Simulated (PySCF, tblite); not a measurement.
# C₆H₁₀FN: dynamics, then NMR shifts on frames, part 2 of 2

tblite 0.8.0 and PySCF 2.14.0. Atoms count from 0. The steps go on from the part before.

**6. Shielding tensors: 800 fs, PBE0/pcSseg-1**

What the job is given:

```
{"job": {"kind": "nmr", "xc": "PBE0", "basis": "pcSseg-1", "pop": false}, "charge": 0, "multiplicity": 1}
C     -1.973800    -0.505100     0.572400
C     -0.587700    -0.133000    -0.062900
F     -0.848200     0.843400    -1.060100
C      0.017700    -1.337700    -0.840500
C      1.553300    -1.118300    -0.758200
C      1.767500    -0.368000     0.559900
N      2.789000    -0.358600     1.280600
C      0.474800     0.333500     0.914600
H     -2.443700     0.378100     0.968800
H     -2.637800    -0.861800    -0.256400
H     -1.822100    -1.293700     1.292700
H     -0.208300    -2.244500    -0.391200
H     -0.375300    -1.309900    -1.856000
H      2.150300    -2.079800    -0.833200
H      1.913100    -0.505300    -1.593100
H      3.596600    -0.934100     0.961100
H      0.542900     1.423000     0.723300
H      0.280700     0.151800     1.954800
```

With the program's defaults for keys left out, this is: GIAO PBE0/pcSseg-1 NMR shielding, non-relativistic, gas phase.

Output:

```text
coarse grid: 14864 points
cycle   1  E = -388.6087377371  dE =  9.113e-01  |g| = 6.580e-01  |ddm| = 3.706e+00
cycle   2  E = -388.5275678585  dE =  8.117e-02  |g| = 9.645e-01  |ddm| = 1.446e+00
cycle   3  E = -388.6934757844  dE = -1.659e-01  |g| = 1.434e-01  |ddm| = 8.867e-01
cycle   4  E = -388.6979399589  dE = -4.464e-03  |g| = 4.786e-02  |ddm| = 1.521e-01
cycle   5  E = -388.6984029922  dE = -4.630e-04  |g| = 1.640e-02  |ddm| = 5.356e-02
cycle   6  E = -388.6984503832  dE = -4.739e-05  |g| = 3.641e-03  |ddm| = 1.450e-02
cycle   7  E = -388.6984529235  dE = -2.540e-06  |g| = 5.103e-04  |ddm| = 3.238e-03
final grid: 143568 points
cycle   8  E = -388.7532506662  dE = -5.114e-05  |g| = 8.832e-03  |ddm| = 3.591e-02
cycle   9  E = -388.7532420285  dE =  8.638e-06  |g| = 1.125e-02  |ddm| = 1.809e-02
cycle  10  E = -388.7532695084  dE = -2.748e-05  |g| = 1.406e-03  |ddm| = 9.518e-03
cycle  11  E = -388.7532698154  dE = -3.069e-07  |g| = 2.488e-04  |ddm| = 1.174e-03
cycle  12  E = -388.7532698245  dE = -9.103e-09  |g| = 7.472e-05  |ddm| = 2.107e-04
cycle  13  E = -388.7532698252  dE = -7.435e-10  |g| = 4.554e-05  |ddm| = 1.076e-04
cycle  14  E = -388.7532698257  dE = -4.534e-10  |g| = 7.619e-06  |ddm| = 4.302e-05
converged SCF energy = -388.7532698257

GIAO shielding tensors (ppm)
atom      isotropic    diamagn.    paramagn.     s11        s22        s33       span
  0 C      154.360     247.085     -92.725    133.609    146.966    182.505     48.896
  1 C       78.115     241.890    -163.775     52.810     58.870    122.665     69.856
  2 F      312.004     477.845    -165.841    216.176    332.864    386.972    170.796
  3 C      144.537     249.036    -104.499    118.581    137.364    177.664     59.083
  4 C      141.587     250.145    -108.558    107.218    143.569    173.973     66.754
  5 C       -2.416     252.681    -255.097   -101.507      6.671     87.588    189.095
  6 N      -82.223     315.564    -397.787   -398.334    -60.134    211.799    610.133
  7 C      138.796     247.586    -108.790    120.966    136.842    158.578     37.613
  8 H       29.914      29.569       0.344     26.311     27.840     35.590      9.279
  9 H       29.260      28.596       0.664     25.640     27.745     34.396      8.756
 10 H       30.809      29.986       0.823     27.291     28.666     36.469      9.178
 11 H       30.974      33.061      -2.087     26.186     31.426     35.310      9.125
 12 H       29.460      30.952      -1.492     25.984     28.312     34.083      8.099
 13 H       28.919      29.553      -0.633     25.244     27.545     33.969      8.724
 14 H       28.625      30.157      -1.533     25.368     27.326     33.180      7.812
 15 H       20.676      29.381      -8.705     12.820     24.041     25.167     12.347
 16 H       28.139      29.386      -1.248     24.635     27.340     32.442      7.807
 17 H       29.449      31.226      -1.778     25.136     29.561     33.649      8.513
```

Wall time 25 s (1 thread of Arm Neoverse V1, shared host); peak memory 0.89 GiB.

In short: δ C5 189.3, C1 108.8, C7 48.1, C4 45.3, H15 11.04, H16 3.58 ppm.

**7. Shielding tensors: 1000 fs, PBE0/pcSseg-1**

What the job is given:

```
{"job": {"kind": "nmr", "xc": "PBE0", "basis": "pcSseg-1", "pop": false}, "charge": 0, "multiplicity": 1}
C     -2.006100    -0.479700     0.238200
C     -0.544700    -0.157700    -0.151800
F     -0.521800     1.052100    -0.866600
C      0.040700    -1.260700    -1.061600
C      1.573100    -1.141400    -0.860100
C      1.653600    -0.678100     0.611500
N      2.677200    -0.820200     1.334000
C      0.344800    -0.091300     1.104200
H     -2.554800     0.378700     0.547600
H     -2.512200    -0.949400    -0.633200
H     -1.975900    -1.233400     1.027700
H     -0.317100    -2.190600    -0.743700
H     -0.316000    -1.038000    -2.058800
H      2.194900    -2.035300    -1.111500
H      1.954500    -0.256500    -1.431400
H      3.483400    -1.332600     0.875500
H      0.441000     0.947200     1.367900
H      0.004400    -0.769800     1.900400
```

With the program's defaults for keys left out, this is: GIAO PBE0/pcSseg-1 NMR shielding, non-relativistic, gas phase.

Output:

```text
coarse grid: 14864 points
cycle   1  E = -388.6048667145  dE =  9.188e-01  |g| = 6.538e-01  |ddm| = 3.696e+00
cycle   2  E = -388.5214499817  dE =  8.342e-02  |g| = 9.612e-01  |ddm| = 1.461e+00
cycle   3  E = -388.6890067358  dE = -1.676e-01  |g| = 1.523e-01  |ddm| = 9.060e-01
cycle   4  E = -388.6940790779  dE = -5.072e-03  |g| = 4.780e-02  |ddm| = 1.570e-01
cycle   5  E = -388.6945356097  dE = -4.565e-04  |g| = 1.638e-02  |ddm| = 5.251e-02
cycle   6  E = -388.6945822898  dE = -4.668e-05  |g| = 3.475e-03  |ddm| = 1.413e-02
cycle   7  E = -388.6945845782  dE = -2.288e-06  |g| = 4.965e-04  |ddm| = 3.034e-03
final grid: 143568 points
cycle   8  E = -388.7496959971  dE = -5.666e-05  |g| = 8.922e-03  |ddm| = 3.825e-02
cycle   9  E = -388.7496873217  dE =  8.675e-06  |g| = 1.136e-02  |ddm| = 1.814e-02
cycle  10  E = -388.7497151409  dE = -2.782e-05  |g| = 1.450e-03  |ddm| = 9.627e-03
cycle  11  E = -388.7497154671  dE = -3.262e-07  |g| = 2.922e-04  |ddm| = 1.256e-03
cycle  12  E = -388.7497154772  dE = -1.013e-08  |g| = 1.640e-04  |ddm| = 3.142e-04
cycle  13  E = -388.7497154827  dE = -5.546e-09  |g| = 3.069e-05  |ddm| = 1.583e-04
cycle  14  E = -388.7497154829  dE = -2.000e-10  |g| = 6.437e-06  |ddm| = 3.468e-05
converged SCF energy = -388.7497154829

GIAO shielding tensors (ppm)
atom      isotropic    diamagn.    paramagn.     s11        s22        s33       span
  0 C      153.479     247.764     -94.285    128.742    146.231    185.463     56.721
  1 C       79.342     241.160    -161.818     56.507     61.533    119.986     63.479
  2 F      344.889     477.587    -132.698    271.748    375.870    387.049    115.301
  3 C      145.404     250.893    -105.489    120.816    141.897    173.499     52.683
  4 C      137.521     252.751    -115.230    102.577    139.961    170.027     67.450
  5 C       -8.867     251.678    -260.545   -116.210      7.969     81.640    197.850
  6 N      -98.304     315.984    -414.288   -420.650    -66.208    191.945    612.595
  7 C      136.369     248.166    -111.797    118.322    135.183    155.600     37.278
  8 H       30.079      29.871       0.208     26.820     27.577     35.842      9.022
  9 H       29.511      29.057       0.454     25.636     28.172     34.725      9.089
 10 H       30.560      30.371       0.189     26.612     29.266     35.802      9.190
 11 H       30.971      33.231      -2.260     26.573     31.092     35.250      8.677
 12 H       29.737      31.256      -1.520     26.314     28.537     34.360      8.046
 13 H       28.919      30.519      -1.600     25.512     27.582     33.663      8.151
 14 H       28.099      30.297      -2.198     25.247     26.926     32.123      6.876
 15 H       20.543      29.104      -8.561     12.389     23.697     25.542     13.153
 16 H       28.733      30.184      -1.451     25.887     27.590     32.722      6.835
 17 H       29.036      30.705      -1.669     24.690     29.098     33.319      8.630
```

Wall time 25 s (1 thread of Arm Neoverse V1, shared host); peak memory 0.89 GiB.

Key values: δ C5 195.8, C1 107.6, C7 50.6, C4 49.4, H15 11.17, H14 3.62 ppm.

**8. Run by run: NMR shifts**

Shifts (ppm) of some atoms, chosen among heavy atoms and hydrogens apart, with basis size and wall time:

```csv
frame,C5,C1,C4,H17,H11,F2,N6,functions,time
250 fs,191.2,100.4,41.3,3.34,2.34,-165.7,357.8,186,32 s
425 fs,186.1,114.3,41.1,3.24,1.65,-169.3,343.5,186,24 s
625 fs,193.8,108.0,34.4,3.83,2.28,-175.8,367.7,186,24 s
800 fs,189.3,108.8,45.3,2.27,0.74,-141.1,350.0,186,25 s
1000 fs,195.8,107.6,49.4,2.68,0.75,-173.9,366.0,186,25 s
```

**9. Outcome**

What follows sums up all 2 parts.

| quantity | value |
| --- | --- |
| thermostat | 200 K |
| mean temperature, second half | 172 K |
| mean potential energy above the minimum | 0.41 eV |
| 13C shifts against TMS (PBE0/pcSseg-1, 250 fs) | 191.2, 100.4, 50.9, 45.4, 41.3, 27.7 ppm |
| 1H shifts against TMS (PBE0/pcSseg-1, 250 fs) | 11.36, 3.34, 3.24, 3.17, 2.42, 2.34, 1.95, 1.90, 1.61, 1.13 ppm |
| 19F shifts against CFCl3 (PBE0/pcSseg-1, 250 fs) | -165.7 ppm |
| 15N shifts against NH3 (PBE0/pcSseg-1, 250 fs) | 357.8 ppm |
| surface potential, least and greatest | -1.90 V and 1.17 V |
| range of the shift of F2 | -175.8 to -141.1 ppm |

What this shows: In the second half the potential energy averages 0.41 eV above the minimum; equipartition over 48 harmonic modes at 200 K would give 0.41 eV. With 18 atoms the temperature swings widely (107 to 240 K). Shifts at one fixed geometry are not the observed spectrum, which averages over the motion. In the first frame run (250 fs): Shielding is most anisotropic at N6 (span 659 ppm, paramagnetic term -407 ppm). In ppm, F2 moves most: its shift spreads over 34.7 ppm, from -175.8 (625 fs) to -141.1 (800 fs).
